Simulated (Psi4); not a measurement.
# C2H4FGa (SMILES C=[CH][GaH][F]): PBE/cc-pVQZ-DK (sfX2C, density fitting with def2-universal-jkfit, sweep point 3)

Aim: the vertical singlet–triplet gap of C2H4FGa at PBE/cc-pVQZ-DK (sfX2C, density fitting with def2-universal-jkfit, sweep point 3), from 2 runs. Input form: a Python script.

The calculation is run with Psi4 1.11.

**1. The molecule**

C2H4FGa has 8 atoms, charge 0, and is taken as a singlet. As SMILES, `C=[CH][GaH][F]`. Geometry: relaxed at PBE0-D4/def2-TZVP. This is one conformer, not always the lowest.

Bond lengths: C1–C2 1.332 Å, C2–Ga3 1.936 Å, Ga3–F4 1.763 Å, C1–H5 1.088 Å, C1–H6 1.088 Å, C2–H7 1.087 Å, Ga3–H8 1.557 Å. Angles: C1–C2–Ga3 120.9°, C2–Ga3–F4 115.4°, C1–C2–H7 118.8°, Ga3–C2–H7 120.3°, C2–C1–H5 122.2°, C2–C1–H6 122.3°, C2–Ga3–H8 129.9°, F4–Ga3–H8 114.7°, H5–C1–H6 115.5°.

**2. A single-point energy at PBE/cc-pVQZ-DK (sfX2C, density fitting with def2-universal-jkfit, sweep point 3)**

run.py reads:

```python
import psi4

psi4.set_memory(1600000000)
psi4.set_num_threads(1)
psi4.set_output_file('psi4.out', False)

mol = psi4.geometry("""
0 1
C     -1.58188974     2.22118409     0.11508432
C      0.64742017     1.07619903    -0.12283220
Ga     0.91028107    -2.57040547    -0.01436192
F      3.98826699    -3.79097958    -0.37718933
H     -3.32988640     1.17257506     0.37813420
H     -1.77842126     4.26662364     0.05971535
H      2.32870950     2.22912094    -0.38229160
H     -1.18466931    -4.60469565     0.34393015
units au
symmetry c1
""")

psi4.set_options({
    'puream': True,
    'scf_type': 'df',
    'dft_radial_points': 99,
    'dft_spherical_points': 590,
    'df_basis_scf': 'def2-universal-jkfit',
    'relativistic': 'x2c',
})

e, wfn = psi4.energy('pbe/cc-pVQZ-DK', molecule=mol, return_wfn=True)
print(f'total energy {e:.8f} hartree = {e * 27.211386:.5f} eV')
for k, v in sorted(psi4.core.scalar_variables().items()):
    print(f'{k:45s} {v:18.10f}')
```

The run is started by

```bash
python run.py
```

psi4.out:

```text
[...]
  Running in c1 symmetry.
[...]
  Nuclear repulsion =  246.754450536146976
[...]
  Multiplicity = 1
[...]
  Nalpha       = 28
  Nbeta        = 28
[...]
    Number of basis functions: 353
[...]
    WARNING: The X2C and Dirac Hamiltonians have substatially different eigenvalues!
             This is probably caused by the recontraction of the basis set.
[...]
   @DF-RKS iter   1: -2119.76158138624396   -1.37657e+00   8.72041e-03 ADIIS/DIIS
[...]
   @DF-RKS iter  13: -2122.08648185906304   -1.47644e-07   1.84857e-07 DIIS
[...]
    Orbital Energies [Eh]
    ---------------------
    Doubly Occupied:
       1A   -375.634630     2A    -46.415779     3A    -40.424074
       4A    -40.418960     5A    -40.418508     6A    -24.215687
       7A     -9.911381     8A     -9.902912     9A     -5.453150
      10A     -3.652143    11A     -3.640642    12A     -3.638506
      13A     -1.019181    14A     -0.730233    15A     -0.721110
      16A     -0.720281    17A     -0.719162    18A     -0.712890
      19A     -0.696582    20A     -0.526877    21A     -0.441252
      22A     -0.407767    23A     -0.368957    24A     -0.324648
      25A     -0.318528    26A     -0.311108    27A     -0.272541
      28A     -0.260919
[...]
  @DF-RKS Final Energy: -2122.08648185906304
   => Energetics <=
    Nuclear Repulsion Energy =            246.7544505361469760
    One-Electron Energy =               -3443.8821323676770589
    Two-Electron Energy =                1173.4828505075047360
    DFT Exchange-Correlation Energy =     -98.4416505350375530
    Empirical Dispersion Energy =           0.0000000000000000
    VV10 Nonlocal Energy =                  0.0000000000000000
    Total Energy =                      -2122.0864818590630421
[...]
 Multipole Moments:
 ------------------------------------------------------------------------------------
     Multipole            Electronic (a.u.)      Nuclear  (a.u.)        Total (a.u.)
 ------------------------------------------------------------------------------------
 L = 1.  Multiply by 2.5417464519 to convert [e a0] to [Debye]
 Dipole X            :          4.1518866           -5.0067195           -0.8548329
 Dipole Y            :         -8.0978531            8.7905959            0.6927428
 Dipole Z            :         -0.2158552            0.3023874            0.0865323
 Magnitude           :                                                    1.1036846
[...]
```

Standard output:

```text
total energy -2122.08648186 hartree = -57744.91438 eV
CURRENT ENERGY                                  -2122.0864818591
CURRENT REFERENCE ENERGY                        -2122.0864818591
DD SOLVATION ENERGY                                 0.0000000000
DFT FUNCTIONAL TOTAL ENERGY                     -2122.0864818591
DFT TOTAL ENERGY                                -2122.0864818591
DFT VV10 ENERGY                                     0.0000000000
DFT XC ENERGY                                     -98.4416505350
GRID ELECTRONS ALPHA                               28.0000009843
GRID ELECTRONS BETA                                28.0000009843
GRID ELECTRONS TOTAL                               56.0000019685
NUCLEAR REPULSION ENERGY                          246.7544505361
ONE-ELECTRON ENERGY                             -3443.8821323677
PCM POLARIZATION ENERGY                             0.0000000000
PE ENERGY                                           0.0000000000
SCF ITERATION ENERGY                            -2122.0864818591
SCF ITERATIONS                                     13.0000000000
SCF TOTAL ENERGY                                -2122.0864818591
TWO-ELECTRON ENERGY                              1173.4828505075
XC GRID RADIAL POINTS                              99.0000000000
XC GRID SPHERICAL POINTS                          590.0000000000
XC GRID TOTAL POINTS                           447236.0000000000
```

It took 90 s on 1 thread of AMD EPYC 7R43 (Zen 3), shared host; peak memory 1.8 GiB.

**3. The triplet**

job.py reads:

```python
import psi4

psi4.set_memory(1600000000)
psi4.set_num_threads(1)
psi4.set_output_file('psi4.out', False)

geom = psi4.geometry("""
0 3
C     -1.58188974     2.22118409     0.11508432
C      0.64742017     1.07619903    -0.12283220
Ga     0.91028107    -2.57040547    -0.01436192
F      3.98826699    -3.79097958    -0.37718933
H     -3.32988640     1.17257506     0.37813420
H     -1.77842126     4.26662364     0.05971535
H      2.32870950     2.22912094    -0.38229160
H     -1.18466931    -4.60469565     0.34393015
units au
symmetry c1
""")

psi4.set_options({
    'basis': 'cc-pVQZ-DK',
    'reference': 'uks',
    'puream': True,
    'scf_type': 'df',
    'dft_radial_points': 99,
    'dft_spherical_points': 590,
    'maxiter': 100,
    'df_basis_scf': 'def2-universal-jkfit',
    'relativistic': 'x2c',
})

energy_value = psi4.energy('pbe')
print(f'pbe energy: {energy_value:.10f} Eh')
```

The run is started by

```bash
python job.py
```

psi4.out:

```text
[...]
  Running in c1 symmetry.
[...]
  Nuclear repulsion =  246.754450536146976
[...]
  Multiplicity = 3
[...]
  Nalpha       = 29
  Nbeta        = 27
[...]
    Number of basis functions: 353
[...]
    WARNING: The X2C and Dirac Hamiltonians have substatially different eigenvalues!
             This is probably caused by the recontraction of the basis set.
[...]
   @DF-UKS iter   1: -2119.04958350032894   -6.64571e-01   9.17510e-03 ADIIS/DIIS
[...]
   @DF-UKS iter  15: -2121.93337524441858   -3.19776e-07   7.04146e-07 DIIS
[...]
   @S^2 Observed:                2.006237276E+00
[...]
    Orbital Energies [Eh]
    ---------------------
    Alpha Occupied:
       1A   -375.622179     2A    -46.403621     3A    -40.411549
       4A    -40.406914     5A    -40.406593     6A    -24.207814
       7A     -9.938692     8A     -9.928673     9A     -5.440800
      10A     -3.638373    11A     -3.628918    12A     -3.626927
      13A     -1.011432    14A     -0.760851    15A     -0.710918
      16A     -0.708710    17A     -0.706753    18A     -0.702675
      19A     -0.701360    20A     -0.550906    21A     -0.458800
      22A     -0.421554    23A     -0.382425    24A     -0.340471
      25A     -0.317680    26A     -0.311750    27A     -0.309836
      28A     -0.266464    29A     -0.130742
    Alpha Virtual:
[...]
  @DF-UKS Final Energy: -2121.93337524441858
   => Energetics <=
    Nuclear Repulsion Energy =            246.7544505361469760
    One-Electron Energy =               -3443.8180333495156447
    Two-Electron Energy =                1173.6078389508413693
    DFT Exchange-Correlation Energy =     -98.4776313818913565
    Empirical Dispersion Energy =           0.0000000000000000
    VV10 Nonlocal Energy =                  0.0000000000000000
    Total Energy =                      -2121.9333752444185848
[...]
 Multipole Moments:
 ------------------------------------------------------------------------------------
     Multipole            Electronic (a.u.)      Nuclear  (a.u.)        Total (a.u.)
 ------------------------------------------------------------------------------------
 L = 1.  Multiply by 2.5417464519 to convert [e a0] to [Debye]
 Dipole X            :          4.0637887           -5.0067195           -0.9429308
 Dipole Y            :         -7.6929249            8.7905959            1.0976710
 Dipole Z            :         -0.2206364            0.3023874            0.0817510
 Magnitude           :                                                    1.4493735
[...]
```

Standard output:

```text
pbe energy: -2121.9333752444 Eh
```

Wall time 2.8 min (1 thread of AMD EPYC 7R43 (Zen 3), shared host); peak memory 1.8 GiB.

**4. What came out**

Level: PBE/cc-pVQZ-DK (sfX2C, density fitting with def2-universal-jkfit, sweep point 3).

| quantity | value |
| --- | --- |
| singlet: total energy | -2122.08648 Eh |
| singlet: dipole moment | 2.81 D |
| singlet: HOMO energy | -7.10 eV |
| singlet: LUMO energy | -2.52 eV |
| singlet: HOMO–LUMO gap | 4.58 eV |
| triplet: total energy | -2121.93338 Eh |
| triplet: dipole moment | 3.68 D |
| triplet: HOMO energy (highest over α and β) | -3.56 eV |
| triplet: ⟨S²⟩ | 2.006 |
| vertical energy of the triplet above the singlet | 4.166 eV |

At this shape the triplet lies 4.17 eV (96 kcal/mol) above the singlet.
